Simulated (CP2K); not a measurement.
# C2F4O (SMILES O=C(F)C(F)(F)F) at B3LYP/6-31G(d) (spherical functions), part 2 of 2

CP2K 2026.2. Earlier steps stand in the parts before.

## (3) The distorted shape at the same level

File run.inp:

```
&GLOBAL
 PROJECT_NAME run
 RUN_TYPE ENERGY
 PRINT_LEVEL MEDIUM
&END GLOBAL

&FORCE_EVAL
 METHOD QUICKSTEP
 &DFT
  BASIS_SET_FILE_NAME ./6_31gs.basis
  POTENTIAL_FILE_NAME POTENTIAL
  &QS
   METHOD GAPW
   EPS_DEFAULT 1.0E-10
  &END QS
  &MGRID
   CUTOFF 280
   REL_CUTOFF 50
   NGRIDS 4
  &END MGRID
  &POISSON
   PERIODIC NONE
   POISSON_SOLVER MULTIPOLE
  &END POISSON
  &SCF
   SCF_GUESS ATOMIC
   EPS_SCF 1.0E-07
   MAX_SCF 150
   ADDED_MOS 10
   &DIAGONALIZATION
    ALGORITHM STANDARD
   &END DIAGONALIZATION
   &MIXING
    METHOD DIRECT_P_MIXING
    ALPHA 0.4
   &END MIXING
  &END SCF
  # functional
  &XC
   &XC_FUNCTIONAL
    &HYB_GGA_XC_B3LYP
    &END HYB_GGA_XC_B3LYP
   &END XC_FUNCTIONAL
   # exact exchange
   &HF
    FRACTION 0.2
    &SCREENING
     EPS_SCHWARZ 1.0E-10
    &END SCREENING
    &MEMORY
     MAX_MEMORY 1050
    &END MEMORY
   &END HF
  &END XC
  # extra output
  &PRINT
   &MOMENTS
    PERIODIC F
    REFERENCE COM
    MAX_MOMENT 1
   &END MOMENTS
   &MO ON
    ENERGIES T
    OCCUPATION_NUMBERS T
    NDIGITS 6
    &EACH
     QS_SCF 0
    &END EACH
    ADD_LAST NUMERIC
   &END MO
   &LOWDIN ON
   &END LOWDIN
   &HIRSHFELD OFF
   &END HIRSHFELD
  &END PRINT
 &END DFT
 # atoms, cell and kinds
 &SUBSYS
  &CELL
   ABC 9.7 9.9 9.2
   PERIODIC NONE
  &END CELL
  &COORD
   O      0.697396    -1.519693     0.795152
   C     -0.274804    -0.921633     0.529162
   F     -1.500624    -1.324533     0.833872
   C     -0.345634     0.428327    -0.212428
   F     -1.061664     0.294747    -1.324728
   F     -0.928114     1.338057     0.562842
   F      1.230750     0.963590    -0.619810
  &END COORD
  &TOPOLOGY
   &CENTER_COORDINATES
   &END CENTER_COORDINATES
  &END TOPOLOGY
  &KIND O
   BASIS_SET 6-31Gs
   POTENTIAL ALL
   LEBEDEV_GRID 194
   RADIAL_GRID 100
  &END KIND
  &KIND C
   BASIS_SET 6-31Gs
   POTENTIAL ALL
   LEBEDEV_GRID 194
   RADIAL_GRID 100
  &END KIND
  &KIND F
   BASIS_SET 6-31Gs
   POTENTIAL ALL
   LEBEDEV_GRID 194
   RADIAL_GRID 100
  &END KIND
 &END SUBSYS
&END FORCE_EVAL
```

Launch:

```bash
$ OMP_NUM_THREADS=1 cp2k.psmp run.inp > run.out
```

What it wrote:

```text
CP2K| version string:                                       CP2K version 2026.2
 CP2K| Input file name                                                   run.inp

 GLOBAL| Basis set file name                                      ./6_31gs.basis
 GLOBAL| Potential file name                                           POTENTIAL
 GLOBAL| Coordinate file name                                      __STD_INPUT__
 GLOBAL| Method name                                                        CP2K
 GLOBAL| Project name                                                        run
 GLOBAL| Run type                                                         ENERGY
 GLOBAL| FFT library                                                       FFTW3
 GLOBAL| Diagonalization library                                       ScaLAPACK
 GLOBAL| Global print level                                               MEDIUM
 GLOBAL| Total number of message passing processes                             1
 GLOBAL| Number of threads for this process                                    1
 GLOBAL| CPU model name                                                  UNKNOWN

 CELL| Volume [angstrom^3]:                                           883.476000
 CELL| Vector a [angstrom]:       9.700     0.000     0.000   |a| =     9.700000
 CELL| Vector b [angstrom]:       0.000     9.900     0.000   |b| =     9.900000
 CELL| Vector c [angstrom]:       0.000     0.000     9.200   |c| =     9.200000
 CELL| Angle (b,c), alpha [degree]:                                    90.000000
 CELL| Angle (a,c), beta  [degree]:                                    90.000000
 CELL| Angle (a,b), gamma [degree]:                                    90.000000
 CELL| Numerically orthorhombic:                                             YES
 CELL| Periodicity                                                          NONE

 GENERATE|  Preliminary Number of Bonds generated:                             0
 GENERATE|  Achieved consistency in connectivity generation.

 PW_GRID| Information for grid number                                          1
 PW_GRID| Cutoff [a.u.]                                                     32.5
 PW_GRID| spherical cutoff:                                                   NO
 PW_GRID|   Bounds   1              0      49                Points:          50
 PW_GRID|   Bounds   2              0      49                Points:          50
 PW_GRID|   Bounds   3              0      49                Points:          50
 PW_GRID| Volume element (a.u.^3)  0.4770E-01     Volume (a.u.^3)      5961.9916
 PW_GRID| Grid span                                                    HALFSPACE

 DFT| Spin restricted Kohn-Sham (RKS) calculation                            RKS
 DFT| Multiplicity                                                             1
 DFT| Number of spin states                                                    1
 DFT| Charge                                                                   0
 DFT| Self-interaction correction (SIC)                                       NO
 DFT| Cutoffs: density                                              1.000000E-10
 DFT|          gradient                                             1.000000E-10
 DFT|          tau                                                  1.000000E-10
 DFT|          cutoff_smoothing_range                               0.000000E+00
 DFT| XC density smoothing                                                  NONE
 DFT| XC derivatives                                                          PW

 FUNCTIONAL| HYB_GGA_XC_B3LYP:
 FUNCTIONAL| {scale=1.000, spin-unpolarized}

[... 217 lines left out ...]
  Step     Update method      Time    Convergence         Total energy    Change
[... 1 line left out ...]
  Decoupling Energy:                                               0.0000016229
[... 2 lines left out ...]
  Decoupling Energy:                                               0.0002007796
[... 1 line left out ...]
  Decoupling Energy:                                               0.0001284286
[... 1 line left out ...]
  Decoupling Energy:                                               0.0002044342
[... 1 line left out ...]
  Decoupling Energy:                                               0.0001915557
[... 1 line left out ...]
  Decoupling Energy:                                               0.0002023380
[... 1 line left out ...]
  Decoupling Energy:                                               0.0001968047
[... 1 line left out ...]
  Decoupling Energy:                                               0.0001969740
[... 1 line left out ...]
  Decoupling Energy:                                               0.0001973583
[... 1 line left out ...]
  Decoupling Energy:                                               0.0001968355
[... 1 line left out ...]
  Decoupling Energy:                                               0.0001970308
[... 1 line left out ...]
  Decoupling Energy:                                               0.0001970153
[... 1 line left out ...]
  Decoupling Energy:                                               0.0001969937
[... 1 line left out ...]
  Decoupling Energy:                                               0.0001970053
[... 1 line left out ...]
  Decoupling Energy:                                               0.0001970037
[... 1 line left out ...]
  Decoupling Energy:                                               0.0001970044
[... 1 line left out ...]
  Decoupling Energy:                                               0.0001970040
[... 1 line left out ...]
  Decoupling Energy:                                               0.0001970042
[... 2 lines left out ...]
  *** SCF run converged in    18 steps ***

  Electronic density on regular grids:        -38.3143071320       17.6856928680
  Core density on regular grids:               56.0000000000        0.0000000000
  Hard and soft densities (Lebedev):          -68.4676552104      -50.7818569931
  Total Rho_soft + Rho1_hard - Rho1_soft      -56.0001053494
  Total charge density (r-space):              -0.0001053494
  Total Rho_soft + Rho0_soft (g-space):        -0.0001057299

  Overlap energy of the core charge distribution:               0.00000499100446
  Self energy of the core charge distribution:               -549.38917220516373
  Core Hamiltonian energy:                                    -40.12765391448005
  Hartree energy:                                              78.14613160561601
  Exchange-correlation energy:                                -17.45638133572941
  Hartree-Fock Exchange energy:                               -11.73940402486986

  GAPW| Exc from hard and soft atomic rho1:                   -32.00846887947895
  GAPW| local Eh = 1 center integrals:                         21.84901747835059

  Total energy:                                              -550.72592628475093

 MO| EIGENVALUES AND OCCUPATION NUMBERS
 MO|
 MO|  Index      Eigenvalue [a.u.]        Eigenvalue [eV]             Occupation
 MO|      1             -24.787524            -674.502826               2.000000
 MO|      2             -24.787474            -674.501464               2.000000
 MO|      3             -24.775034            -674.162962               2.000000
[... 34 lines of this table left out ...]
 MO|     38               0.471538              12.831203               0.000000
 MO| Sum:                                                              56.000000
 MO| E(Fermi):           -0.352702 a.u.         -9.597508 eV
 MO| Band gap:            0.280943 a.u.          7.644842 eV

 !-----------------------------------------------------------------------------!
                     Mulliken Population Analysis

 #  Atom  Element  Kind  Atomic population                           Net charge
       1     O        1          8.284540                             -0.284540
       2     C        2          5.474992                              0.525008
       3     F        3          9.240254                             -0.240254
       4     C        2          5.202222                              0.797778
       5     F        3          9.230587                             -0.230587
       6     F        3          9.230603                             -0.230603
       7     F        3          9.336802                             -0.336802
 # Total charge                             56.000000                 -0.000000

 !-----------------------------------------------------------------------------!

 LOWDIN POPULATION ANALYSIS

 #  Atom  Element  Kind  Atomic population                           Net charge
       1     O        1          8.075921                             -0.075921
       2     C        2          5.867012                              0.132988
       3     F        3          9.041482                             -0.041482
       4     C        2          5.692530                              0.307470
       5     F        3          9.031569                             -0.031569
       6     F        3          9.031585                             -0.031585
       7     F        3          9.259900                             -0.259900
 # Total charge                             56.000000                 -0.000000

 ELECTRIC/MAGNETIC MOMENTS
  Reference Point [Bohr]              8.78126098      9.42679853      9.25619234
  Charges
    Electronic=    -56.00000000    Core=    56.00000000    Total=    -0.00000000
  Dipoles are based on the traditional operator.
  Dipole moment [Debye]
    X= -0.2033957E+01 Y= -0.4073554E-01 Z=  0.1611837E+00  Total=      2.0407407

 ENERGY| Total FORCE_EVAL ( QS ) energy [hartree]           -550.725926284750926

 MEMORY| Estimated peak process memory [MiB]                                 566

 -------------------------------------------------------------------------------
 ----                             MULTIGRID INFO                            ----
 -------------------------------------------------------------------------------
 count for grid        1:           7652          cutoff [a.u.]          140.00
 count for grid        2:            871          cutoff [a.u.]           46.67
 count for grid        3:            134          cutoff [a.u.]           15.56
 count for grid        4:              8          cutoff [a.u.]            5.19
 total gridlevel count  :           8665

 -------------------------------------------------------------------------------
 -                                                                             -
 -                                T I M I N G                                  -
 -                                                                             -
 -------------------------------------------------------------------------------
 SUBROUTINE                       CALLS  ASD         SELF TIME        TOTAL TIME
                                MAXIMUM       AVERAGE  MAXIMUM  AVERAGE  MAXIMUM
 CP2K                                 1  1.0    0.013    0.013   23.777   23.777
 qs_energies                          1  2.0    0.000    0.000   23.504   23.504
 scf_env_do_scf                       1  3.0    0.000    0.000   23.374   23.374
 scf_env_do_scf_inner_loop           18  4.0    0.001    0.001   23.373   23.373
 qs_ks_update_qs_env                 18  5.0    0.000    0.000   22.084   22.084
 rebuild_ks_matrix                   18  6.0    0.000    0.000   22.083   22.083
 qs_ks_build_kohn_sham_matrix        18  7.0    0.003    0.003   22.083   22.083
 qs_vxc_create                       18  8.0    0.000    0.000    8.460    8.460
 xc_vxc_pw_create                    18  9.0    0.080    0.080    8.460    8.460
 xc_functional_eval                 270 10.1    0.002    0.002    7.501    7.501
 libxc_lda_eval                     270 11.1    7.496    7.496    7.500    7.500
 xc_rho_set_and_dset_create          18 10.0    0.055    0.055    6.301    6.301
 calculate_vxc_atom                  18  8.0    0.601    0.601    6.139    6.139
 fft_wrap_pw1pw2                    329 10.3    0.005    0.005    5.425    5.425
 fft_wrap_pw1pw2_140                218 11.7    0.051    0.051    5.239    5.239
 -------------------------------------------------------------------------------

 -------------------------------------------------------------------------------
```

Run time: 24 s. Hardware: 1 thread of Arm Neoverse V1, shared host; peak memory 0.55 GiB.

## (4) What came out

The summary covers parts 1 to 2.

Level: B3LYP/6-31G* (spherical functions).

| quantity | value |
| --- | --- |
| first shape: total energy | -550.78103 Eh |
| first shape: dipole moment | 0.83 D |
| first shape: HOMO energy | -9.31 eV |
| first shape: LUMO energy | -1.57 eV |
| first shape: HOMO–LUMO gap | 7.74 eV |
| distorted shape: total energy | -550.72593 Eh |
| distorted shape: dipole moment | 2.04 D |
| distorted shape: HOMO energy | -9.60 eV |
| distorted shape: LUMO energy | -1.95 eV |
| distorted shape: HOMO–LUMO gap | 7.64 eV |
| energy change with the C4–F7 bond stretched from 1.318 to 1.714 Å | 1.499 eV |

What this shows: With the C4–F7 bond stretched from 1.318 to 1.714 Å the energy rises by 1.50 eV (35 kcal/mol). The first shape isn't relaxed at this level, so the change isn't measured from a minimum.
